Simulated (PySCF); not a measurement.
# C3H9GaSi: core binding energies at several levels of theory

How much do the core binding energies of C3H9GaSi (`C1[CH2][GaH][CH2][SiH2]1`) depend on the level of theory, and what does each level cost?

Programs: PySCF 2.14.0, with density-fitted response routines of our own. Each step states its level of theory. These are calculated values for one molecule in the gas phase, unless marked as measured. Atoms count from 0, in the outputs and in this text.

## 1. The molecule as given

14 atoms, charge 0, multiplicity 1; geometry from: GFN2-xTB. The atoms were then displaced at random by about 0.01 Å, so the start is not that level's minimum.

Bonds of the start (Å): C0–C1 1.55, C1–Ga2 2.07, Ga2–C3 2.01, C3–Si4 1.89, Si4–C0 1.94, C0–H5 1.05, C0–H6 1.10, C1–H7 1.11, C1–H8 1.12, Ga2–H9 1.61, C3–H10 1.10, C3–H11 1.12, Si4–H12 1.46, Si4–H13 1.48.

## 2. Relaxing the molecule at PBE0-D3(BJ)/def2-SVP

What the job is given:

```
{"job": {"xc": "PBE0", "basis": "def2-SVP", "d3": "d3bj", "grid": 1, "shake": 0.01, "kind": "geom"}, "charge": 0, "multiplicity": 1}
C      0.927150    -0.709150     0.771460
C      1.480910     0.606170     0.174910
Ga    -0.199920     1.692660    -0.346370
C     -1.634630     0.295640    -0.492720
Si    -0.624130    -1.284730    -0.240260
H      1.664970    -1.458880     0.817320
H      0.593130    -0.494140     1.795750
H      2.088490     0.376210    -0.725300
H      2.176090     1.098280     0.896670
H     -0.315880     3.287940    -0.516420
H     -2.199980     0.288020    -1.437200
H     -2.417640     0.406590     0.298280
H     -0.204940    -1.799150    -1.540600
H     -1.340780    -2.320530     0.536720
```

The run is started by

```bash
> OMP_NUM_THREADS=1 python probes_run.py task.json out
```

This one command runs all jobs of the session in turn.

The log of the run:

```text
step   0  E = -2333.13541271  max force = 0.030671
step   1  E = -2333.13863120  max force = 0.011498
step   2  E = -2333.14164118  max force = 0.005837
step   3  E = -2333.14202402  max force = 0.001862
step   4  E = -2333.14211028  max force = 0.000974
step   5  E = -2333.14215459  max force = 0.000967
step   6  E = -2333.14217450  max force = 0.000559
step   7  E = -2333.14218953  max force = 0.000460
step   8  E = -2333.14220409  max force = 0.000739
step   9  E = -2333.14221598  max force = 0.000889
step  10  E = -2333.14222278  max force = 0.000486
step  11  E = -2333.14222678  max force = 0.000210
optimisation converged
```

It took 1.9 min on 1 thread of Arm Neoverse V1, shared host; peak memory 0.55 GiB.

The steps of the relaxation:

| step | energy from step 0 (eV) | largest force component (eV/Å) |
| --- | --- | --- |
| 0 | 0.0000 | 1.5772 |
| 1 | -0.0876 | 0.5913 |
| 2 | -0.1695 | 0.3002 |
| 3 | -0.1799 | 0.0957 |
| 4 | -0.1823 | 0.0501 |
| 5 | -0.1835 | 0.0497 |
| 6 | -0.1840 | 0.0287 |
| 7 | -0.1844 | 0.0237 |
| 8 | -0.1848 | 0.0380 |
| 9 | -0.1851 | 0.0457 |
| 10 | -0.1853 | 0.0250 |
| 11 | -0.1854 | 0.0108 |

Close pairs (by a distance rule), those that changed most:

| bond | before (Å) | after (Å) | change (Å) |
| --- | --- | --- | --- |
| C1–Ga2 | 2.068 | 1.990 | -0.078 |
| C0–H5 | 1.053 | 1.104 | +0.051 |
| Si4–H12 | 1.460 | 1.501 | +0.041 |
| Ga2–H9 | 1.609 | 1.570 | -0.039 |
| C0–Si4 | 1.939 | 1.904 | -0.035 |
| Si4–H13 | 1.480 | 1.499 | +0.019 |
| Ga2–C3 | 2.008 | 1.990 | -0.018 |
| C1–H8 | 1.116 | 1.102 | -0.014 |

The end geometry stands in the next job.

| at the end point | value |
| --- | --- |
| point group (found at 0.08 Å tolerance) | C1 |
| rotational constants (GHz, main isotopes) | 4.181, 2.073, 1.480 |
| dipole moment (D) | 0.79 |

## 3. Core-electron binding energies: SCAN, X2C

What the job is given:

```
{"job": {"kind": "xps"}, "charge": 0, "multiplicity": 1}
C      1.039295    -0.214121     0.886940
C      1.098789     1.110174     0.105704
Ga    -0.706549     1.421747    -0.671264
C     -1.584511    -0.354481    -0.487172
Si    -0.119613    -1.431964    -0.006953
H      2.037183    -0.652805     1.058864
H      0.607765    -0.045465     1.890706
H      1.782795     1.015053    -0.759920
H      1.494112     1.948148     0.702391
H     -1.314952     2.718906    -1.312569
H     -2.148264    -0.682158    -1.373368
H     -2.304202    -0.292359     0.350500
H      0.556158    -1.942597    -1.246586
H     -0.451390    -2.611367     0.856713
```

Level: delta-SCF UKS SCAN, pcX-2 on the ionised atom, pcseg-1 elsewhere, spin-free X2C.

The log of the run:

```text
ground state, core basis on atom 0 (C), 163 functions
  cycle   1  E = -2349.31730681  |g| = 6.51e-01
  cycle   2  E = -2349.12580299  |g| = 1.01e+00
  cycle   3  E = -2349.43008214  |g| = 8.78e-02
  cycle   4  E = -2349.43257228  |g| = 3.19e-02
  cycle   5  E = -2349.43281364  |g| = 1.44e-02
  cycle   6  E = -2349.43287420  |g| = 4.34e-03
  cycle   7  E = -2349.43287847  |g| = 9.12e-04
  cycle   8  E = -2349.43287846  |g| = 1.60e-04
  E(ground) = -2349.72743124 Eh
hole in C 1s of atom 0
  cycle   1  E = -2338.19959697  |g| = 1.51e+00
  cycle   2  E = -2337.38657058  |g| = 1.90e+00
  cycle   3  E = -2338.72964450  |g| = 3.41e-01
  cycle   4  E = -2338.77466612  |g| = 1.11e-01
  cycle   5  E = -2338.77944371  |g| = 5.78e-02
  cycle   6  E = -2338.78122462  |g| = 1.08e-02
  cycle   7  E = -2338.78128846  |g| = 4.85e-03
  cycle   8  E = -2338.78130368  |g| = 1.65e-03
  cycle   9  E = -2338.78130601  |g| = 1.11e-03
  cycle  10  E = -2338.78130813  |g| = 4.11e-04
  E(ion) = -2339.07500691 Eh   <S^2> = 0.7699   hole on atom = 1.000   binding energy = 289.867 eV
ground state, core basis on atom 1 (C), 163 functions
  cycle   1  E = -2349.43343200  |g| = 5.74e-02
  cycle   2  E = -2349.43338546  |g| = 2.02e-02
  cycle   3  E = -2349.43336572  |g| = 2.19e-02
  cycle   4  E = -2349.43349216  |g| = 1.42e-03
  cycle   5  E = -2349.43349079  |g| = 4.12e-04
  E(ground) = -2349.72794608 Eh
hole in C 1s of atom 1
  cycle   1  E = -2338.19672437  |g| = 1.51e+00
  cycle   2  E = -2337.33141018  |g| = 1.93e+00
  cycle   3  E = -2338.73253485  |g| = 3.45e-01
  cycle   4  E = -2338.77653814  |g| = 1.32e-01
  cycle   5  E = -2338.78409526  |g| = 6.38e-02
  cycle   6  E = -2338.78631789  |g| = 1.05e-02
  cycle   7  E = -2338.78637768  |g| = 5.20e-03
  cycle   8  E = -2338.78639716  |g| = 1.73e-03
  cycle   9  E = -2338.78639948  |g| = 1.08e-03
  cycle  10  E = -2338.78639965  |g| = 4.20e-04
  E(ion) = -2339.08008059 Eh   <S^2> = 0.7708   hole on atom = 1.000   binding energy = 289.743 eV
ground state, core basis on atom 3 (C), 163 functions
  cycle   1  E = -2349.43373794  |g| = 5.72e-02
  cycle   2  E = -2349.43368265  |g| = 2.12e-02
  cycle   3  E = -2349.43362844  |g| = 2.55e-02
  cycle   4  E = -2349.43380933  |g| = 3.01e-03
  cycle   5  E = -2349.43381380  |g| = 4.21e-04
  E(ground) = -2349.72824926 Eh
hole in C 1s of atom 3
  cycle   1  E = -2338.20982339  |g| = 1.51e+00
  cycle   2  E = -2337.39595823  |g| = 1.89e+00
  cycle   3  E = -2338.74944075  |g| = 3.46e-01
  cycle   4  E = -2338.79309530  |g| = 1.39e-01
  cycle   5  E = -2338.80195310  |g| = 6.18e-02
  cycle   6  E = -2338.80403161  |g| = 1.05e-02
  cycle   7  E = -2338.80409146  |g| = 4.87e-03
  cycle   8  E = -2338.80410471  |g| = 1.06e-03
  cycle   9  E = -2338.80410463  |g| = 4.69e-04
  E(ion) = -2339.09731568 Eh   <S^2> = 0.7694   hole on atom = 1.000   binding energy = 289.282 eV
ground state, core basis on atom 4 (Si), 174 functions
  cycle   1  E = -2349.52743293  |g| = 2.86e-01
  cycle   2  E = -2349.52749351  |g| = 3.41e-02
  cycle   3  E = -2349.52746406  |g| = 2.63e-02
  cycle   4  E = -2349.52757256  |g| = 8.60e-03
  cycle   5  E = -2349.52759480  |g| = 1.06e-03
  cycle   6  E = -2349.52759505  |g| = 1.55e-04
  E(ground) = -2349.78091151 Eh
hole in Si 1s of atom 4
  cycle   1  E = -2280.62157210  |g| = 4.35e+00
  cycle   2  E = -2280.63778084  |g| = 2.17e+00
  cycle   3  E = -2281.30092528  |g| = 7.69e-01
  cycle   4  E = -2281.65224339  |g| = 2.41e-01
  cycle   5  E = -2281.68653400  |g| = 5.72e-02
  cycle   6  E = -2281.68726031  |g| = 4.14e-02
  cycle   7  E = -2281.68825108  |g| = 6.76e-03
  cycle   8  E = -2281.68827266  |g| = 3.10e-03
  cycle   9  E = -2281.68827856  |g| = 1.06e-03
  cycle  10  E = -2281.68827964  |g| = 2.78e-04
  E(ion) = -2281.94960355 Eh   <S^2> = 0.7524   hole on atom = 1.000   binding energy = 1845.784 eV
hole in Si 2p of atom 4
  cycle   1  E = -2345.28118269  |g| = 1.24e+00
  cycle   2  E = -2345.07483965  |g| = 1.16e+00
  cycle   3  E = -2345.56916716  |g| = 2.55e-01
  cycle   4  E = -2345.61008963  |g| = 7.60e-02
  cycle   5  E = -2345.61249630  |g| = 4.24e-02
  cycle   6  E = -2345.61354973  |g| = 5.44e-03
  cycle   7  E = -2345.61356545  |g| = 1.72e-03
  cycle   8  E = -2345.61356708  |g| = 6.07e-04
  cycle   9  E = -2345.61356915  |g| = 2.35e-04
  E(ion) = -2345.87843026 Eh   <S^2> = 0.7524   hole on atom = 1.002   binding energy = 106.192 eV
  2p3/2 = 105.994 eV   2p1/2 = 106.617 eV
```

Run time: 43 s. Hardware: 1 thread of Arm Neoverse V1, shared host; peak memory 0.64 GiB.

The holes in one table. −ε is the ground-state orbital energy:

| hole | stands for | environment | ΔSCF (eV; 2p as the shell's mean) | −ε (eV) | ⟨S²⟩ |
| --- | --- | --- | --- | --- | --- |
| C1s on C0 | C0 | sp3 CH2 bonded to Si | 289.87 | 273.3 | 0.770 |
| C1s on C1 | C1 | sp3 CH2 bonded to Ga | 289.74 | 273.4 | 0.771 |
| C1s on C3 | C3 | sp3 CH2 bonded to Ga and Si | 289.28 | 273.1 | 0.769 |
| Si1s on Si4 | Si4 | silicon bonded to 2 C, 2 H, in a 5-membered ring | 1845.78 | 1792.8 | 0.752 |
| Si2p on Si4 | Si4 | silicon bonded to 2 C, 2 H, in a 5-membered ring | 106.20 | 95.6 | 0.752 |

With the spin-orbit splitting: Si4 2p3/2 105.99, 2p1/2 106.62 eV. The table gives each 2p level as the mean over the whole 2p shell (two parts 2p3/2, one part 2p1/2), which differs a little from the single hole in the log.

## 4. Core holes by ΔSCF: B3LYP, X2C

Settings changed since step 3:

```diff
@@ -1,2 +1,2 @@
-{"job": {"kind": "xps"}, "charge": 0, "multiplicity": 1}
+{"job": {"kind": "xps", "xc": "B3LYP"}, "charge": 0, "multiplicity": 1}
 C      1.039295    -0.214121     0.886940
```

With the program's defaults for keys left out, this is: delta-SCF UKS B3LYP, pcX-2 on the ionised atom, pcseg-1 elsewhere, spin-free X2C.

The log of the run:

```text
ground state, core basis on atom 0 (C), 163 functions
  cycle   1  E = -2349.56905473  |g| = 5.56e-01
  cycle   2  E = -2349.47605862  |g| = 7.88e-01
  cycle   3  E = -2349.65158792  |g| = 5.77e-02
  cycle   4  E = -2349.65258187  |g| = 1.95e-02
  cycle   5  E = -2349.65267614  |g| = 7.10e-03
  cycle   6  E = -2349.65268883  |g| = 2.21e-03
  cycle   7  E = -2349.65269176  |g| = 2.11e-04
  E(ground) = -2349.65606549 Eh
hole in C 1s of atom 0
  cycle   1  E = -2338.42479234  |g| = 1.52e+00
  cycle   2  E = -2337.78600064  |g| = 1.82e+00
  cycle   3  E = -2338.96617272  |g| = 2.73e-01
  cycle   4  E = -2338.99603475  |g| = 6.78e-02
  cycle   5  E = -2338.99781859  |g| = 3.42e-02
  cycle   6  E = -2338.99844645  |g| = 4.22e-03
  cycle   7  E = -2338.99846066  |g| = 1.52e-03
  cycle   8  E = -2338.99846077  |g| = 6.10e-04
  cycle   9  E = -2338.99846177  |g| = 2.21e-04
  E(ion) = -2339.00188464 Eh   <S^2> = 0.7605   hole on atom = 1.000   binding energy = 289.915 eV
ground state, core basis on atom 1 (C), 163 functions
  cycle   1  E = -2349.65318670  |g| = 4.27e-02
  cycle   2  E = -2349.65314598  |g| = 1.97e-02
  cycle   3  E = -2349.65317043  |g| = 1.67e-02
  cycle   4  E = -2349.65324043  |g| = 1.50e-03
  cycle   5  E = -2349.65323883  |g| = 2.54e-04
  E(ground) = -2349.65667159 Eh
hole in C 1s of atom 1
  cycle   1  E = -2338.42253372  |g| = 1.52e+00
  cycle   2  E = -2337.72913086  |g| = 1.86e+00
  cycle   3  E = -2338.97029929  |g| = 2.76e-01
  cycle   4  E = -2338.99988578  |g| = 8.43e-02
  cycle   5  E = -2339.00289928  |g| = 3.85e-02
  cycle   6  E = -2339.00370680  |g| = 4.12e-03
  cycle   7  E = -2339.00371876  |g| = 1.56e-03
  cycle   8  E = -2339.00372199  |g| = 6.18e-04
  cycle   9  E = -2339.00372094  |g| = 1.60e-04
  E(ion) = -2339.00724092 Eh   <S^2> = 0.7612   hole on atom = 1.000   binding energy = 289.786 eV
ground state, core basis on atom 3 (C), 163 functions
  cycle   1  E = -2349.65342588  |g| = 4.33e-02
  cycle   2  E = -2349.65335022  |g| = 2.47e-02
  cycle   3  E = -2349.65340690  |g| = 1.95e-02
  cycle   4  E = -2349.65351175  |g| = 1.35e-03
  cycle   5  E = -2349.65351091  |g| = 2.11e-04
  E(ground) = -2349.65692824 Eh
hole in C 1s of atom 3
  cycle   1  E = -2338.43562765  |g| = 1.52e+00
  cycle   2  E = -2337.76679227  |g| = 1.83e+00
  cycle   3  E = -2338.98837007  |g| = 2.75e-01
  cycle   4  E = -2339.01749749  |g| = 9.14e-02
  cycle   5  E = -2339.02130956  |g| = 3.72e-02
  cycle   6  E = -2339.02206612  |g| = 4.06e-03
  cycle   7  E = -2339.02207799  |g| = 1.60e-03
  cycle   8  E = -2339.02208148  |g| = 5.70e-04
  cycle   9  E = -2339.02208069  |g| = 1.92e-04
  E(ion) = -2339.02544517 Eh   <S^2> = 0.7609   hole on atom = 1.000   binding energy = 289.297 eV
ground state, core basis on atom 4 (Si), 174 functions
  cycle   1  E = -2349.72011762  |g| = 1.65e-01
  cycle   2  E = -2349.72019081  |g| = 3.80e-02
  cycle   3  E = -2349.72021766  |g| = 2.51e-02
  cycle   4  E = -2349.72033151  |g| = 7.80e-03
  cycle   5  E = -2349.72034647  |g| = 9.14e-04
  cycle   6  E = -2349.72034671  |g| = 1.11e-04
  E(ground) = -2349.72409483 Eh
hole in Si 1s of atom 4
  cycle   1  E = -2280.85222973  |g| = 4.39e+00
  cycle   2  E = -2281.10112548  |g| = 2.05e+00
  cycle   3  E = -2281.71173223  |g| = 6.28e-01
  cycle   4  E = -2281.91287172  |g| = 2.03e-01
  cycle   5  E = -2281.93670770  |g| = 4.73e-02
  cycle   6  E = -2281.93778863  |g| = 1.70e-02
  cycle   7  E = -2281.93794694  |g| = 1.74e-03
  cycle   8  E = -2281.93794748  |g| = 3.68e-04
  E(ion) = -2281.94155199 Eh   <S^2> = 0.7518   hole on atom = 1.000   binding energy = 1844.457 eV
hole in Si 2p of atom 4
  cycle   1  E = -2345.48059895  |g| = 1.23e+00
  cycle   2  E = -2345.42841467  |g| = 1.04e+00
  cycle   3  E = -2345.79583044  |g| = 1.78e-01
  cycle   4  E = -2345.81463901  |g| = 5.77e-02
  cycle   5  E = -2345.81608333  |g| = 2.88e-02
  cycle   6  E = -2345.81655245  |g| = 1.85e-03
  cycle   7  E = -2345.81655397  |g| = 5.90e-04
  cycle   8  E = -2345.81655458  |g| = 2.94e-04
  E(ion) = -2345.82017428 Eh   <S^2> = 0.7523   hole on atom = 1.002   binding energy = 106.231 eV
  2p3/2 = 106.013 eV   2p1/2 = 106.632 eV
```

Wall time 57 s (1 thread of Arm Neoverse V1, shared host); peak memory 0.79 GiB.

Binding energies by hole, beside the orbital energy of the ground state; the difference holds orbital relaxation and, for a density functional, its self-interaction error:

| hole | stands for | environment | ΔSCF (eV; 2p as the shell's mean) | −ε (eV) | ⟨S²⟩ |
| --- | --- | --- | --- | --- | --- |
| C1s on C0 | C0 | sp3 CH2 bonded to Si | 289.92 | 276.6 | 0.760 |
| C1s on C1 | C1 | sp3 CH2 bonded to Ga | 289.79 | 276.7 | 0.761 |
| C1s on C3 | C3 | sp3 CH2 bonded to Ga and Si | 289.30 | 276.3 | 0.761 |
| Si1s on Si4 | Si4 | silicon bonded to 2 C, 2 H, in a 5-membered ring | 1844.46 | 1802.4 | 0.752 |
| Si2p on Si4 | Si4 | silicon bonded to 2 C, 2 H, in a 5-membered ring | 106.22 | 98.3 | 0.752 |

With the spin-orbit splitting: Si4 2p3/2 106.01, 2p1/2 106.63 eV. The table gives each 2p level as the mean over the whole 2p shell (two parts 2p3/2, one part 2p1/2), which differs a little from the single hole in the log.

## 5. X-ray photoelectron lines: PBE0, X2C

Settings changed since step 4:

```diff
@@ -1,2 +1,2 @@
-{"job": {"kind": "xps", "xc": "B3LYP"}, "charge": 0, "multiplicity": 1}
+{"job": {"kind": "xps", "xc": "PBE0"}, "charge": 0, "multiplicity": 1}
 C      1.039295    -0.214121     0.886940
```

With the program's defaults for keys left out, this is: delta-SCF UKS PBE0, pcX-2 on the ionised atom, pcseg-1 elsewhere, spin-free X2C.

The log of the run:

```text
ground state, core basis on atom 0 (C), 163 functions
  cycle   1  E = -2348.98373864  |g| = 4.79e-01
  cycle   2  E = -2348.93750576  |g| = 6.21e-01
  cycle   3  E = -2349.04566315  |g| = 4.25e-02
  cycle   4  E = -2349.04617491  |g| = 1.54e-02
  cycle   5  E = -2349.04623501  |g| = 4.75e-03
  cycle   6  E = -2349.04624171  |g| = 1.51e-03
  cycle   7  E = -2349.04624017  |g| = 1.72e-04
  E(ground) = -2349.04954848 Eh
hole in C 1s of atom 0
  cycle   1  E = -2337.83692528  |g| = 1.52e+00
  cycle   2  E = -2337.34639451  |g| = 1.70e+00
  cycle   3  E = -2338.37995517  |g| = 2.62e-01
  cycle   4  E = -2338.40834991  |g| = 5.74e-02
  cycle   5  E = -2338.40968464  |g| = 2.71e-02
  cycle   6  E = -2338.41008280  |g| = 4.07e-03
  cycle   7  E = -2338.41009565  |g| = 1.61e-03
  cycle   8  E = -2338.41009948  |g| = 6.43e-04
  cycle   9  E = -2338.41009971  |g| = 1.68e-04
  E(ion) = -2338.41343503 Eh   <S^2> = 0.7639   hole on atom = 1.000   binding energy = 289.423 eV
ground state, core basis on atom 1 (C), 163 functions
  cycle   1  E = -2349.04675775  |g| = 5.88e-02
  cycle   2  E = -2349.04673417  |g| = 1.84e-02
  cycle   3  E = -2349.04674070  |g| = 1.75e-02
  cycle   4  E = -2349.04681680  |g| = 8.89e-04
  cycle   5  E = -2349.04681728  |g| = 2.07e-04
  E(ground) = -2349.05018237 Eh
hole in C 1s of atom 1
  cycle   1  E = -2337.83505980  |g| = 1.52e+00
  cycle   2  E = -2337.30283631  |g| = 1.73e+00
  cycle   3  E = -2338.38440530  |g| = 2.64e-01
  cycle   4  E = -2338.41279867  |g| = 6.94e-02
  cycle   5  E = -2338.41484713  |g| = 3.10e-02
  cycle   6  E = -2338.41537611  |g| = 3.94e-03
  cycle   7  E = -2338.41539063  |g| = 1.63e-03
  cycle   8  E = -2338.41539454  |g| = 6.77e-04
  cycle   9  E = -2338.41539398  |g| = 1.97e-04
  E(ion) = -2338.41885788 Eh   <S^2> = 0.7648   hole on atom = 1.000   binding energy = 289.293 eV
ground state, core basis on atom 3 (C), 163 functions
  cycle   1  E = -2349.04683912  |g| = 6.00e-02
  cycle   2  E = -2349.04675703  |g| = 2.75e-02
  cycle   3  E = -2349.04680418  |g| = 2.38e-02
  cycle   4  E = -2349.04695880  |g| = 1.51e-03
  cycle   5  E = -2349.04695716  |g| = 2.65e-04
  E(ground) = -2349.05028300 Eh
hole in C 1s of atom 3
  cycle   1  E = -2337.84632160  |g| = 1.52e+00
  cycle   2  E = -2337.33216377  |g| = 1.71e+00
  cycle   3  E = -2338.40158804  |g| = 2.62e-01
  cycle   4  E = -2338.42945445  |g| = 7.60e-02
  cycle   5  E = -2338.43209311  |g| = 3.07e-02
  cycle   6  E = -2338.43261037  |g| = 3.75e-03
  cycle   7  E = -2338.43262084  |g| = 1.64e-03
  cycle   8  E = -2338.43262337  |g| = 6.16e-04
  cycle   9  E = -2338.43262455  |g| = 1.55e-04
  E(ion) = -2338.43587852 Eh   <S^2> = 0.7645   hole on atom = 1.000   binding energy = 288.833 eV
ground state, core basis on atom 4 (Si), 174 functions
  cycle   1  E = -2349.11257623  |g| = 2.09e-01
  cycle   2  E = -2349.11259651  |g| = 3.19e-02
  cycle   3  E = -2349.11255263  |g| = 2.97e-02
  cycle   4  E = -2349.11275537  |g| = 5.91e-03
  cycle   5  E = -2349.11276378  |g| = 6.10e-04
  cycle   6  E = -2349.11276180  |g| = 1.09e-04
  E(ground) = -2349.11635962 Eh
hole in Si 1s of atom 4
  cycle   1  E = -2280.27659317  |g| = 4.39e+00
  cycle   2  E = -2280.65781035  |g| = 1.91e+00
  cycle   3  E = -2281.19095583  |g| = 5.50e-01
  cycle   4  E = -2281.34390221  |g| = 1.71e-01
  cycle   5  E = -2281.36094044  |g| = 3.60e-02
  cycle   6  E = -2281.36157274  |g| = 1.24e-02
  cycle   7  E = -2281.36165697  |g| = 1.34e-03
  cycle   8  E = -2281.36165833  |g| = 3.41e-04
  E(ion) = -2281.36511472 Eh   <S^2> = 0.7519   hole on atom = 1.000   binding energy = 1843.605 eV
hole in Si 2p of atom 4
  cycle   1  E = -2344.88695092  |g| = 1.23e+00
  cycle   2  E = -2344.89572705  |g| = 9.59e-01
  cycle   3  E = -2345.20500273  |g| = 1.61e-01
  cycle   4  E = -2345.22038650  |g| = 4.84e-02
  cycle   5  E = -2345.22145145  |g| = 2.25e-02
  cycle   6  E = -2345.22173606  |g| = 1.70e-03
  cycle   7  E = -2345.22173763  |g| = 6.21e-04
  cycle   8  E = -2345.22173935  |g| = 2.93e-04
  E(ion) = -2345.22520670 Eh   <S^2> = 0.7529   hole on atom = 1.002   binding energy = 105.884 eV
  2p3/2 = 105.668 eV   2p1/2 = 106.283 eV
```

It took 55 s on 1 thread of Arm Neoverse V1, shared host; peak memory 0.72 GiB.

The holes in one table. −ε is the ground-state orbital energy:

| hole | stands for | environment | ΔSCF (eV; 2p as the shell's mean) | −ε (eV) | ⟨S²⟩ |
| --- | --- | --- | --- | --- | --- |
| C1s on C0 | C0 | sp3 CH2 bonded to Si | 289.42 | 278.0 | 0.764 |
| C1s on C1 | C1 | sp3 CH2 bonded to Ga | 289.29 | 278.1 | 0.765 |
| C1s on C3 | C3 | sp3 CH2 bonded to Ga and Si | 288.83 | 277.8 | 0.764 |
| Si1s on Si4 | Si4 | silicon bonded to 2 C, 2 H, in a 5-membered ring | 1843.61 | 1806.1 | 0.752 |
| Si2p on Si4 | Si4 | silicon bonded to 2 C, 2 H, in a 5-membered ring | 105.87 | 99.0 | 0.753 |

With the spin-orbit splitting: Si4 2p3/2 105.67, 2p1/2 106.28 eV. The table gives each 2p level as the mean over the whole 2p shell (two parts 2p3/2, one part 2p1/2), which differs a little from the single hole in the log.

(Continued in part 2 of 3.)
